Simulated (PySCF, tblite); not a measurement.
**C₅H₇GaS₂: geometry, infrared bands and NMR shifts**

What infrared bands and NMR shifts should C₅H₇GaS₂ (`C1=C[S][Ga]([CH]2CC2)[S]1`) show?

The runs use tblite 0.8.0 and PySCF 2.14.0, with density-fitted response routines of our own; the level of theory stands in each step. All values are computed, except where a source is named. Atoms count from 0, in the outputs and in this text.

## (1) The molecule as given

15 atoms, charge 0, multiplicity 1; geometry from: force field or distance geometry start.

Bonds of the start (Å): C0–C1 1.29, C1–S2 1.79, S2–Ga3 2.54, Ga3–C4 1.85, C4–C5 1.52, C5–C6 1.50, Ga3–S7 2.47, S7–C0 1.73, C6–C4 1.53, C0–H8 1.17, C1–H9 1.10, C4–H10 1.12, C5–H11 1.11, C5–H12 1.12, C6–H13 1.11, C6–H14 1.10.

## (2) Geometry optimisation with GFN2-xTB

Job settings and geometry (Å):

```
{"job": {"kind": "relax", "xc": "GFN2-xTB", "basis": "xTB"}, "charge": 0, "multiplicity": 1}
C      2.908300    -0.489000     0.130300
C      2.886300     0.605900    -0.545100
S      1.284000     1.387100    -0.687500
Ga     0.130600    -0.844100    -1.054400
C     -1.612900    -0.834500    -0.436300
C     -1.904000     0.031000     0.774200
C     -2.120100     0.603600    -0.600600
S      1.567500    -1.268800     0.906700
H      3.953300    -1.014600     0.229900
H      3.765100     1.080000    -1.004800
H     -2.394200    -1.609700    -0.616600
H     -1.042900     0.479000     1.305400
H     -2.828500    -0.218400     1.363000
H     -3.188000     0.721000    -0.874000
H     -1.408900     1.379600    -0.923300
```

The run is started by

```bash
$ OMP_NUM_THREADS=1 python probes_run.py task.json out
```

This one command runs all jobs of the session in turn.

Output:

```text
step      E/eV     max force
  0    -595.65958    4.904
  1    -596.20376    2.628
  2    -596.41400    1.452
  3    -596.57332    1.029
  4    -596.67977    0.894
  5    -596.79289    1.103
  6    -596.87755    1.155
  7    -596.96237    0.842
  8    -597.01053    0.616
  9    -597.05627    0.523
 10    -597.09762    0.518
 11    -597.13454    0.474
 12    -597.16216    0.368
 13    -597.18124    0.285
 14    -597.19716    0.330
 15    -597.21473    0.386
 16    -597.23476    0.393
 17    -597.25628    0.344
 18    -597.27695    0.351
 19    -597.29333    0.313
 20    -597.30619    0.327
 21    -597.31839    0.326
 22    -597.32862    0.247
 23    -597.33567    0.214
 24    -597.34066    0.185
 25    -597.34496    0.167
 26    -597.34899    0.156
 27    -597.35261    0.124
 28    -597.35559    0.150
 29    -597.35838    0.145
 30    -597.36190    0.156
 31    -597.36627    0.179
 32    -597.37016    0.187
 33    -597.37289    0.174
 34    -597.37490    0.108
 35    -597.37662    0.115
 36    -597.37808    0.071
 37    -597.37885    0.074
 38    -597.37938    0.063
 39    -597.38003    0.065
 40    -597.38070    0.058
 41    -597.38119    0.056
 42    -597.38154    0.057
 43    -597.38192    0.055
 44    -597.38246    0.064
 45    -597.38312    0.057
 46    -597.38374    0.061
 47    -597.38436    0.068
 48    -597.38516    0.082
 49    -597.38637    0.093
 50    -597.38800    0.116
 51    -597.38987    0.133
 52    -597.39182    0.129
 53    -597.39403    0.141
 54    -597.39667    0.140
 55    -597.39967    0.178
 56    -597.40275    0.216
 57    -597.40542    0.173
 58    -597.40732    0.120
 59    -597.40849    0.072
 60    -597.40917    0.072
 61    -597.40959    0.082
 62    -597.41023    0.077
 63    -597.41095    0.057
 64    -597.41134    0.033
 65    -597.41152    0.057
 66    -597.41174    0.045
 67    -597.41207    0.030
 68    -597.41240    0.040
 69    -597.41270    0.046
 70    -597.41292    0.035
 71    -597.41304    0.021
 72    -597.41311    0.019
 73    -597.41316    0.024
 74    -597.41321    0.025
 75    -597.41326    0.022
 76    -597.41331    0.027
 77    -597.41337    0.023
 78    -597.41344    0.024
 79    -597.41350    0.023
 80    -597.41357    0.022
 81    -597.41365    0.027
 82    -597.41373    0.026
 83    -597.41384    0.023
 84    -597.41397    0.028
 85    -597.41416    0.043
 86    -597.41445    0.064
 87    -597.41489    0.083
 88    -597.41551    0.069
 89    -597.41634    0.061
 90    -597.41711    0.069
 91    -597.41807    0.089
 92    -597.41885    0.090
 93    -597.42007    0.075
 94    -597.42079    0.089
 95    -597.42178    0.092
 96    -597.42255    0.080
 97    -597.42332    0.068
 98    -597.42377    0.062
 99    -597.42415    0.042
100    -597.42435    0.037
101    -597.42456    0.037
102    -597.42473    0.036
103    -597.42497    0.041
104    -597.42521    0.036
105    -597.42537    0.043
106    -597.42546    0.032
107    -597.42559    0.027
108    -597.42573    0.026
109    -597.42586    0.031
110    -597.42604    0.035
111    -597.42621    0.022
112    -597.42631    0.029
113    -597.42639    0.022
114    -597.42644    0.020
115    -597.42652    0.022
116    -597.42659    0.020
117    -597.42668    0.019
118    -597.42675    0.023
119    -597.42680    0.023
120    -597.42686    0.024
121    -597.42695    0.024
122    -597.42714    0.037
123    -597.42746    0.055
124    -597.42726    0.161
125    -597.42820    0.047
126    -597.42859    0.050
127    -597.42927    0.060
128    -597.42955    0.035
129    -597.42983    0.040
130    -597.43025    0.029
131    -597.43034    0.031
132    -597.43043    0.024
133    -597.43052    0.021
134    -597.43059    0.021
135    -597.43066    0.024
136    -597.43071    0.019
137    -597.43074    0.013
138    -597.43076    0.011
139    -597.43077    0.008
```

Hardware: 1 thread of Arm Neoverse N1, shared host.

The steps of the relaxation: (not every step is listed)

```
step  energy from step 0 (eV)  largest force (eV/Å)
   0                   0.0000                4.9043
   1                  -0.5442                2.6283
   2                  -0.7544                1.4524
   3                  -0.9137                1.0294
   4                  -1.0202                0.8945
   5                  -1.1333                1.1028
   6                  -1.2180                1.1545
   7                  -1.3028                0.8423
   8                  -1.3510                0.6160
  20                  -1.6466                0.3267
  32                  -1.7106                0.1867
  44                  -1.7229                0.0643
  56                  -1.7432                0.2159
  68                  -1.7528                0.0405
  80                  -1.7540                0.0216
  92                  -1.7593                0.0897
 104                  -1.7656                0.0355
 116                  -1.7670                0.0203
 128                  -1.7700                0.0350
 134                  -1.7710                0.0210
 135                  -1.7711                0.0241
 136                  -1.7711                0.0193
 137                  -1.7712                0.0130
 138                  -1.7712                0.0106
 139                  -1.7712                0.0076
```

Distances of close pairs at the start and the end, largest changes first:

```
  bond  before (Å)  after (Å)  change (Å)
S2–Ga3       2.538      2.264      -0.275
Ga3–S7       2.468      2.265      -0.203
Ga3–C4       1.850      2.036      +0.186
 C0–H8       1.174      1.079      -0.095
 C0–C1       1.287      1.332      +0.046
C5–H12       1.124      1.081      -0.043
 C0–S7       1.735      1.764      +0.030
C4–H10       1.115      1.087      -0.028
```

The next job starts from the end point, and lists it.

## (3) Vibrational analysis with GFN2-xTB

Job settings and geometry (Å):

```
{"job": {"kind": "ir", "xc": "GFN2-xTB", "basis": "xTB"}, "charge": 0, "multiplicity": 1}
C      3.304039    -0.744769    -0.345662
C      3.105535     0.571791    -0.300394
S      1.564249     1.419596    -0.183602
Ga     0.395356    -0.518767    -0.151469
C     -1.632244    -0.654398    -0.030201
C     -2.344548     0.426276     0.743101
C     -2.430927     0.407318    -0.743756
S      2.084642    -2.019331    -0.302304
H      4.305285    -1.139267    -0.417259
H      3.944887     1.248221    -0.335485
H     -2.070747    -1.648379     0.008543
H     -1.752014     1.211570     1.200114
H     -3.217452     0.150329     1.317342
H     -3.363517     0.117534    -1.206435
H     -1.896957     1.180266    -1.285757
```

Output:

```text
mode    cm-1     km/mol
  1      19.2      0.00
  2      44.7      0.67
  3      54.1      0.37
  4      87.8     12.58
  5     166.1      7.62
  6     205.3      8.77
  7     222.0     15.60
  8     331.4     24.63
  9     342.9      7.92
 10     369.3      0.01
 11     466.3     57.30
 12     558.0      9.34
 13     671.4      0.32
 14     683.2     16.67
 15     778.0     41.88
 16     803.8      2.04
 17     816.9      8.08
 18     821.5      0.09
 19     936.2      0.90
 20     963.1      7.23
 21     978.4     22.30
 22    1059.2      3.77
 23    1066.0      0.23
 24    1088.0      0.30
 25    1146.2      0.30
 26    1154.6      0.81
 27    1175.2     57.16
 28    1228.4     39.40
 29    1298.4      3.26
 30    1428.5      2.32
 31    1468.8      2.03
 32    1573.6     29.97
 33    2973.2     30.29
 34    3019.9      8.49
 35    3026.5     17.45
 36    3074.2     13.23
 37    3076.9      0.22
 38    3083.5     51.79
 39    3087.4      9.65
```

The strongest bands and the atoms that carry them (share of the mass-weighted mode):

```
cm⁻¹  km/mol                               atoms
 331    24.6          Ga3 37 %, S2 33 %, S7 22 %
 466    57.3                   C4 48 %, Ga3 24 %
 778    41.9                    C1 33 %, C0 32 %
1175    57.2                   H10 49 %, C4 18 %
1228    39.4  H9 39 %, H8 39 %, C0 11 %, C1 11 %
1574    30.0                    C1 49 %, C0 49 %
2973    30.3                            H10 92 %
3084    51.8                  H13 47 %, H12 42 %
```

## (4) NMR shieldings: PBE0/pcSseg-1

Same as in step 3 but for these lines:

```diff
@@ -1,2 +1,2 @@
-{"job": {"kind": "ir", "xc": "GFN2-xTB", "basis": "xTB"}, "charge": 0, "multiplicity": 1}
+{"job": {"kind": "nmr", "xc": "PBE0", "basis": "pcSseg-1"}, "charge": 0, "multiplicity": 1}
 C      3.304039    -0.744769    -0.345662
```

Method: GIAO PBE0/pcSseg-1 NMR shielding, non-relativistic, gas phase.

Output:

```text
coarse grid: 63256 points
cycle   1  E = -2914.8719985525  dE =  5.739e-01  |g| = 1.043e+00  |ddm| = 3.947e+00
cycle   2  E = -2914.7580503081  dE =  1.139e-01  |g| = 1.331e+00  |ddm| = 1.546e+00
cycle   3  E = -2914.9839553146  dE = -2.259e-01  |g| = 1.128e-01  |ddm| = 1.099e+00
cycle   4  E = -2914.9866269830  dE = -2.672e-03  |g| = 4.182e-02  |ddm| = 2.095e-01
cycle   5  E = -2914.9871899222  dE = -5.629e-04  |g| = 1.236e-02  |ddm| = 7.117e-02
cycle   6  E = -2914.9872290621  dE = -3.914e-05  |g| = 3.401e-03  |ddm| = 1.493e-02
cycle   7  E = -2914.9872319662  dE = -2.904e-06  |g| = 9.481e-04  |ddm| = 4.256e-03
final grid: 130432 points
cycle   8  E = -2914.9872704797  dE =  5.421e-07  |g| = 1.718e-03  |ddm| = 2.873e-03
cycle   9  E = -2914.9872682159  dE =  2.264e-06  |g| = 3.321e-03  |ddm| = 4.879e-03
cycle  10  E = -2914.9872712984  dE = -3.083e-06  |g| = 1.364e-04  |ddm| = 3.238e-03
cycle  11  E = -2914.9872713033  dE = -4.869e-09  |g| = 3.114e-05  |ddm| = 1.896e-04
cycle  12  E = -2914.9872713035  dE = -1.737e-10  |g| = 4.306e-06  |ddm| = 2.417e-05
converged SCF energy = -2914.9872713035

GIAO shielding tensors (ppm)
atom      isotropic    diamagn.    paramagn.     s11        s22        s33       span
  0 C       56.930     257.142    -200.212    -39.395     73.639    136.547    175.941
  1 C       58.165     258.042    -199.876    -39.225     72.480    141.241    180.467
  2 S      461.921    1058.983    -597.062    271.652    468.714    645.398    373.747
  3 Ga    1205.456    2637.987   -1432.531   1019.748   1184.359   1412.261    392.514
  4 C      173.792     253.009     -79.217    127.311    168.675    225.391     98.081
  5 C      181.518     252.329     -70.811    149.402    174.943    220.208     70.806
  6 C      181.573     253.300     -71.726    149.342    175.141    220.236     70.895
  7 S      443.708    1058.421    -614.713    242.334    456.568    632.221    389.887
  8 H       24.956      27.134      -2.178     19.535     26.396     28.937      9.401
  9 H       24.975      27.949      -2.974     19.536     26.391     28.999      9.463
 10 H       30.648      31.403      -0.754     22.859     27.678     41.408     18.548
 11 H       30.845      31.496      -0.650     23.323     30.208     39.005     15.682
 12 H       30.683      29.642       1.041     24.403     25.930     41.717     17.315
 13 H       30.690      29.658       1.033     24.428     25.912     41.731     17.303
 14 H       30.856      31.468      -0.611     23.399     30.202     38.968     15.569
```

Wall time 70 s (1 thread of Arm Neoverse N1, shared host); peak memory 1 GiB.

The references, computed at this level on geometries of the same kind, shield at (ppm): 1H TMS 31.72, 13C TMS 186.9, 33S CS2 504. Their shielding less the atom's gives the shift. The references are single molecules in the gas phase. Atoms listed in one row are averaged.

```
   atoms                                   environment  σ (ppm)  δ (ppm)
  C0, C1                                     alkene CH     57.5    129.4
      C4                    three-membered-ring carbon    173.8     13.1
  C5, C6                    three-membered-ring carbon    181.5      5.4
  H8, H9                      hydrogen on an alkene CH    24.97     6.75
     H10      hydrogen on a three-membered-ring carbon    30.65     1.07
H12, H13      hydrogen on a three-membered-ring carbon    30.69     1.03
H11, H14      hydrogen on a three-membered-ring carbon    30.85     0.87
  S2, S7  sulfur bonded to C, Ga, in a 5-membered ring      453       51
     Ga3     Ga bonded to C, 2 S, in a 5-membered ring     1205        –
```

Charges from the same density, by scheme (e):

```
 atoms  Mulliken    IAO  Hirshfeld  ESP fit
C0, C1     -0.22  -0.29      -0.09    -0.24
S2, S7     -0.22  -0.08      -0.11    -0.20
   Ga3      0.89   0.54       0.39     0.55
    C4     -0.61  -0.38      -0.14    -0.34
C5, C6     -0.19  -0.27      -0.09    -0.27
```

Mayer bond orders: C0–C1 1.78, C1–S2 1.08, S2–Ga3 0.93, Ga3–C4 0.78, C4–C5 0.93, C5–C6 0.97, Ga3–S7 0.95, S7–C0 1.07, C6–C4 0.93.

Ring of atoms C0, C1, S2, Ga3, S7: NICS(0) -9.4, NICS(1) -6.5, NICS(1)zz -8.8 ppm (means of both faces).

Ring of atoms C4, C5, C6: NICS(0) -41.9, NICS(1) -7.8, NICS(1)zz -24.4 ppm (means of both faces).

In rings of three or four atoms NICS is ruled by the nearby σ bonds, so it says little on aromaticity.

## (5) What came out

| quantity | value |
| --- | --- |
| strongest single infrared mode (GFN2-xTB) | 466 cm⁻¹, 57 km/mol |
| zero-point energy (GFN2-xTB) | 64.8 kcal/mol |
| 13C shifts against TMS (PBE0/pcSseg-1, means over atoms taken as alike) | 129.4, 13.1, 5.4 ppm |
| 1H shifts against TMS (PBE0/pcSseg-1, means over atoms taken as alike) | 6.75, 1.07, 1.03, 0.87 ppm |
| 33S shifts against CS2 (PBE0/pcSseg-1, means over atoms taken as alike) | 51 ppm |
| shieldings of Ga (PBE0/pcSseg-1) | Ga3 1205.5 ppm |

What this shows: The optimisation took 139 steps and gained 1.771 eV; among the close pairs (by a distance rule), S2–Ga3 changed most, from 2.538 to 2.264 Å. No mode is imaginary among the 39: a minimum at this level. The strongest single mode, at 466 cm⁻¹, moves mainly C4 and Ga3. Unscaled tight-binding wavenumbers are off by several per cent, some by more. Its intensities can rank the bands wrongly. The most deshielded carbon is C0, C1 (mean) (alkene CH), at 129.4 ppm: an sp2 carbon of a C=C bond. The most deshielded hydrogen is H8, H9 (mean) (hydrogen on an alkene CH), at 6.75 ppm: olefinic region. Spin-orbit coupling is left out, which matters for shieldings and couplings at and beside the heavy atoms.
